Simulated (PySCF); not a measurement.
# One shape, several levels: InCCl3O (In(CO)Cl3)

Wanted: a comparison of 6 runs (HF/STO-3G, HF/3-21G, HF/def2-SVPD, PBE0/def2-SVP, BP86/def2-TZVP, MP2/def2-SVP) of InCCl3O (In(CO)Cl3). 

The calculation is run with PySCF 2.14.0.

## Step 1: The structure to begin with

InCCl3O has 6 atoms, charge 0, and is taken as a singlet. SMILES: `[O+]#[C-]->[In]([Cl])([Cl])[Cl]`. Geometry: a GFN2-xTB relaxation, a rough one for these elements and not checked as a minimum.

Bond lengths: In1–C2 2.553 Å, C2–O3 1.117 Å, In1–Cl4 2.307 Å, In1–Cl5 2.289 Å, In1–Cl6 2.306 Å. Angles: In1–C2–O3 130.3°, C2–In1–Cl4 78.8°, C2–In1–Cl5 127.0°, C2–In1–Cl6 79.0°, Cl4–In1–Cl5 118.9°, Cl4–In1–Cl6 120.2°, Cl5–In1–Cl6 118.9°.

## Step 2: Energy and gradient at HF/STO-3G (run 1)

input.py reads:

```python
# In(CO)Cl3
from pyscf import gto

mol = gto.M(
    atom='''
In  -0.096150   0.274060  -0.862070
C   -0.106970  -0.047360   1.670340
O    0.333600  -0.861060   2.296860
Cl   2.162050   0.338710  -0.394190
Cl  -1.031230   2.003380  -2.034060
Cl  -1.261300  -1.707720  -0.676870
''',
    max_memory=1860,
    verbose=4,
    basis='sto-3g',
    spin=0,
)

mf = mol.RHF()
mf.conv_tol = 1e-10
mf.kernel()
if not mf.converged:
    mf = mf.newton().run(mf.mo_coeff, mf.mo_occ)

e_tot = mf.e_tot
print('E(%s) = %.9f' % ('HF', e_tot))
grad = mf.nuc_grad_method().kernel()
dip = mf.dip_moment()
pop, q = mf.mulliken_pop()
```

On the command line:

```
$ OMP_NUM_THREADS=1 python input.py
```

What it wrote:

```text
PySCF version 2.14.0

[... 62 lines left out ...]
converged SCF energy = -7158.12832272638
[... 13 lines left out ...]
Dipole moment(X, Y, Z, Debye): -0.39310,  0.25312,  2.87936
[... 32 lines left out ...]
pop of  1 C 2pz           0.76793
pop of  2 O 1s            1.99786
pop of  2 O 2s            1.85513
pop of  2 O 2px           1.40399
pop of  2 O 2py           1.42947
pop of  2 O 2pz           1.42861
pop of  3 Cl 1s           1.99997
pop of  3 Cl 2s           1.99904
pop of  3 Cl 3s           1.99295
pop of  3 Cl 2px          1.99264
pop of  3 Cl 2py          1.99931
pop of  3 Cl 2pz          1.99891
pop of  3 Cl 3px          1.58496
pop of  3 Cl 3py          1.96210
pop of  3 Cl 3pz          1.93477
pop of  4 Cl 1s           1.99997
pop of  4 Cl 2s           1.99902
pop of  4 Cl 3s           1.99286
pop of  4 Cl 2px          1.99811
pop of  4 Cl 2py          1.99518
pop of  4 Cl 2pz          1.99721
pop of  4 Cl 3px          1.89435
pop of  4 Cl 3py          1.72694
pop of  4 Cl 3pz          1.83685
pop of  5 Cl 1s           1.99997
pop of  5 Cl 2s           1.99904
pop of  5 Cl 3s           1.99295
pop of  5 Cl 2px          1.99750
pop of  5 Cl 2py          1.99415
pop of  5 Cl 2pz          1.99920
pop of  5 Cl 3px          1.85917
pop of  5 Cl 3py          1.67060
pop of  5 Cl 3pz          1.95178
 ** Mulliken atomic charges  **
charge of    0In =      1.26325
charge of    1C =      0.22128
charge of    2O =     -0.11505
charge of    3Cl =     -0.46464
charge of    4Cl =     -0.44048
charge of    5Cl =     -0.46437
```

Run time: 14 s. Hardware: 1 thread of Intel Xeon at 2.50GHz (Skylake/Cascade Lake), shared host; peak memory 0.14 GiB.

## Step 3: Energy and forces at HF/3-21G (run 2)

run.py reads:

```python
# In(CO)Cl3
from pyscf import gto, scf

mol = gto.M(
    atom='''
In    -0.096150     0.274060    -0.862070
C     -0.106970    -0.047360     1.670340
O      0.333600    -0.861060     2.296860
Cl     2.162050     0.338710    -0.394190
Cl    -1.031230     2.003380    -2.034060
Cl    -1.261300    -1.707720    -0.676870
''',
    verbose=3,
    basis='3-21g',
    max_memory=1860,
)

hf = scf.RHF(mol)
hf.conv_tol = 1e-10
hf.kernel()
if not hf.converged:
    hf = hf.newton().run(hf.mo_coeff, hf.mo_occ)

etot = hf.e_tot
print(f'total energy: {etot:.8f} hartree')
grad = hf.nuc_grad_method().kernel()
hf.analyze()
```

On the command line:

```
$ OMP_NUM_THREADS=1 python run.py
```

What it wrote:

```text
converged SCF energy = -7198.91782594039
total energy: -7198.91782594 hartree
[... 17 lines left out ...]
MO #8   energy= -104.113362144084  occ= 2
[... 7 lines left out ...]
MO #16  energy= -17.6255560168683  occ= 2
[... 7 lines left out ...]
MO #24  energy= -7.96941414485753  occ= 2
[... 7 lines left out ...]
MO #32  energy= -5.13059123192989  occ= 2
[... 7 lines left out ...]
MO #40  energy= -1.22822968924332  occ= 2
[... 7 lines left out ...]
MO #48  energy= -0.671524816414022 occ= 2
[... 7 lines left out ...]
MO #56  energy= -0.473196906586386 occ= 2
[... 7 lines left out ...]
MO #64  energy= 0.22834176569377   occ= 0
[... 7 lines left out ...]
MO #72  energy= 0.772662340517785  occ= 0
[... 7 lines left out ...]
MO #80  energy= 0.999667729366159  occ= 0
[... 7 lines left out ...]
MO #88  energy= 3.31478327131029   occ= 0
[... 7 lines left out ...]
Dipole moment(X, Y, Z, Debye): -0.58834,  0.63515,  2.43616
```

Wall time 17 s (1 thread of Intel Xeon at 2.50GHz (Skylake/Cascade Lake), shared host); peak memory 0.18 GiB.

Runs 3 to 4 aren't shown in full; the table further down has their settings and results.

## Step 4: Energy and forces at BP86/def2-TZVP (core potential) (run 5)

input.py reads:

```python
from pyscf import gto, dft

system = gto.M(
    atom='''
In    -0.181697     0.517898    -1.629076
C     -0.202144    -0.089497     3.156485
O      0.630413    -1.627168     4.340436
Cl     4.085682     0.640069    -0.744911
Cl    -1.948742     3.785840    -3.843816
Cl    -2.383512    -3.227123    -1.279099
''',
    max_memory=1860,
    ecp={'In': 'def2-svp'},
    basis='def2-tzvp',
    verbose=4,
    unit='bohr',
)

mf = dft.RKS(system)
mf.xc = 'bp86'
mf.grids.level = 5
mf.conv_tol = 1e-10
mf.kernel()
if not mf.converged:
    mf = mf.newton().run(mf.mo_coeff, mf.mo_occ)

etot = mf.e_tot
print('E(%s) = %.9f' % ('BP86', etot))
grad = mf.nuc_grad_method().kernel()
dip = mf.dip_moment()
pop, q = mf.mulliken_pop()
```

On the command line:

```
$ OMP_NUM_THREADS=1 python input.py
```

What it wrote:

```text
PySCF version 2.14.0

[... 85 lines left out ...]
converged SCF energy = -1684.53330281015
[... 14 lines left out ...]
Dipole moment(X, Y, Z, Debye): -0.18968,  0.06765,  1.77627
[... 191 lines left out ...]
pop of  5 Cl 5s           0.82807
pop of  5 Cl 2px          1.39820
pop of  5 Cl 2py          1.39246
pop of  5 Cl 2pz          1.40052
pop of  5 Cl 3px          0.55346
pop of  5 Cl 3py          0.55640
pop of  5 Cl 3pz          0.55230
pop of  5 Cl 4px          0.38456
pop of  5 Cl 4py          0.35414
pop of  5 Cl 4pz          0.39646
pop of  5 Cl 5px          0.94446
pop of  5 Cl 5py          0.86547
pop of  5 Cl 5pz          0.97648
pop of  5 Cl 6px          0.53145
pop of  5 Cl 6py          0.46081
pop of  5 Cl 6pz          0.56225
pop of  5 Cl 3dxy         0.00178
pop of  5 Cl 3dyz         0.00057
pop of  5 Cl 3dz^2        0.00071
pop of  5 Cl 3dxz         0.00021
pop of  5 Cl 3dx2-y2      0.00103
pop of  5 Cl 4dxy         0.00639
pop of  5 Cl 4dyz         0.00365
pop of  5 Cl 4dz^2        0.00255
pop of  5 Cl 4dxz         0.00136
pop of  5 Cl 4dx2-y2      0.00508
pop of  5 Cl 4f-3         0.00039
pop of  5 Cl 4f-2         0.00021
pop of  5 Cl 4f-1         0.00024
pop of  5 Cl 4f+0         0.00014
pop of  5 Cl 4f+1         0.00010
pop of  5 Cl 4f+2         0.00008
pop of  5 Cl 4f+3         0.00053
 ** Mulliken atomic charges  **
charge of    0In =      0.81350
charge of    1C =     -0.01438
charge of    2O =      0.10050
charge of    3Cl =     -0.30430
charge of    4Cl =     -0.29135
charge of    5Cl =     -0.30396
```

Wall time 11 min (1 thread of Intel Xeon at 2.50GHz (Skylake/Cascade Lake), shared host); peak memory 1.8 GiB.

## Step 5: Energy and gradient at MP2/def2-SVP (core potential) (run 6)

calc.py reads:

```python
from pyscf import gto, mp

mol = gto.Mole()
mol.atom = '''
In      -0.096150       0.274060      -0.862070
C       -0.106970      -0.047360       1.670340
O        0.333600      -0.861060       2.296860
Cl       2.162050       0.338710      -0.394190
Cl      -1.031230       2.003380      -2.034060
Cl      -1.261300      -1.707720      -0.676870
'''
mol.verbose = 4
mol.ecp = {'In': 'def2-svp'}
mol.max_memory = 1860
mol.basis = 'def2-svp'
mol.build()

mf = mol.RHF()
mf.conv_tol = 1e-10
mf.kernel()
if not mf.converged:
    mf = mf.newton().run(mf.mo_coeff, mf.mo_occ)

pt = mp.MP2(mf, frozen=21).run()
e_tot = pt.e_tot
print('E = %.10f Eh' % e_tot)
grad = pt.nuc_grad_method().kernel()
mf.analyze()
```

On the command line:

```
$ OMP_NUM_THREADS=1 python calc.py
```

What it wrote:

```text
PySCF version 2.14.0

[... 87 lines left out ...]
Two-electron Energy =                 1249.839758986464403
[... 11 lines left out ...]
MO #8   energy= -10.5518820121862  occ= 2
[... 9 lines left out ...]
MO #18  energy= -5.47038879188793  occ= 2
[... 9 lines left out ...]
MO #28  energy= -1.06426962147554  occ= 2
[... 9 lines left out ...]
MO #38  energy= -0.47569964871982  occ= 2
[... 9 lines left out ...]
MO #48  energy= 0.162984988713862  occ= 0
[... 9 lines left out ...]
MO #58  energy= 0.585791359466749  occ= 0
[... 9 lines left out ...]
MO #68  energy= 1.03388747571385   occ= 0
[... 9 lines left out ...]
MO #78  energy= 1.08956831938047   occ= 0
[... 9 lines left out ...]
MO #88  energy= 1.28996563898262   occ= 0
[... 9 lines left out ...]
MO #98  energy= 1.97046755580407   occ= 0
[... 9 lines left out ...]
MO #108 energy= 61.599467225685    occ= 0
[... 78 lines left out ...]
pop of  4 Cl 2px          1.99999
pop of  4 Cl 2py          1.99997
pop of  4 Cl 2pz          1.99999
pop of  4 Cl 3px          1.93729
pop of  4 Cl 3py          1.83696
pop of  4 Cl 3pz          1.90064
pop of  4 Cl 4px          0.00625
pop of  4 Cl 4py          0.00801
pop of  4 Cl 4pz          0.00572
pop of  4 Cl 3dxy         0.00668
pop of  4 Cl 3dyz         0.00626
pop of  4 Cl 3dz^2        0.00391
pop of  4 Cl 3dxz         0.00368
pop of  4 Cl 3dx2-y2      0.00498
pop of  5 Cl 1s           2.00000
pop of  5 Cl 2s           1.99997
pop of  5 Cl 3s           1.96468
pop of  5 Cl 4s           0.00948
pop of  5 Cl 2px          1.99999
pop of  5 Cl 2py          1.99998
pop of  5 Cl 2pz          2.00000
pop of  5 Cl 3px          1.91655
pop of  5 Cl 3py          1.80357
pop of  5 Cl 3pz          1.96289
pop of  5 Cl 4px          0.00657
pop of  5 Cl 4py          0.00445
pop of  5 Cl 4pz          0.00523
pop of  5 Cl 3dxy         0.00843
pop of  5 Cl 3dyz         0.00466
pop of  5 Cl 3dz^2        0.00306
pop of  5 Cl 3dxz         0.00178
pop of  5 Cl 3dx2-y2      0.00477
 ** Mulliken atomic charges  **
charge of    0In =      2.15096
charge of    1C =      0.10928
charge of    2O =     -0.16907
charge of    3Cl =     -0.70010
charge of    4Cl =     -0.69502
charge of    5Cl =     -0.69604
Dipole moment(X, Y, Z, Debye): -0.44674,  0.47053,  1.92903
```

Wall time 64 s (1 thread of Intel Xeon at 2.50GHz (Skylake/Cascade Lake), shared host); peak memory 1.2 GiB.

## Step 6: Overview of the runs

```tsv
run	level	core potential	integration grid	energy (Eh)	dipole moment (D) of the reference	HOMO energy (eV)	LUMO energy (eV)	wall time
1	HF/STO-3G	–	–	-7158.128323	2.92	-10.15	3.97	14 s
2	HF/3-21G	–	–	-7198.917826	2.59	-12.85	0.43	17 s
3	HF/def2-SVPD (core potential)	def2-svp	–	-1680.100796	2.04	-12.70	0.52	78 s
4	PBE0/def2-SVP (core potential)	def2-svp	5	-1683.093769	1.94	-9.11	-2.86	73 s
5	BP86/def2-TZVP (core potential)	def2-svp	5	-1684.533303	1.79	-7.97	-4.00	11 min
6	MP2/def2-SVP (core potential)	def2-svp	–	-1680.841012	2.04	-12.49	1.00	64 s
```

## Step 7: What came out

| quantity | value |
| --- | --- |
| run 6: total energy | -1680.84101 Eh |
| run 6: dipole moment (Hartree–Fock density) | 2.04 D |
| run 6: HOMO energy (Hartree–Fock orbitals) | -12.49 eV |
| run 6: LUMO energy (Hartree–Fock orbitals) | 1.00 eV |
| run 6: HOMO–LUMO gap (Hartree–Fock orbitals) | 13.49 eV |
| run 6: correlation energy (21 core orbitals frozen) | -765.2 mEh |
| run 6: largest force on an atom | 2.698 eV/Å |

What this shows: Over runs 1, 2, 3, 4, 5 the dipole moment (its size) runs from 1.79 D (BP86/def2-TZVP) to 2.92 D (HF/STO-3G). The two ends differ in method and basis and core potential. Over runs 1, 2, 3, 4, 5 the HOMO–LUMO gap runs from 3.97 eV (BP86/def2-TZVP) to 14.12 eV (HF/STO-3G). Totals of different functionals can't be ranked against each other. Some runs of one species differ in core potentials or relativity; totals across that change don't compare. In run 1 the basis is minimal, so the values are rough. In runs 1, 2 relativity is left out where basis or elements ask for it. All runs together took 15 min, the longest 11 min.
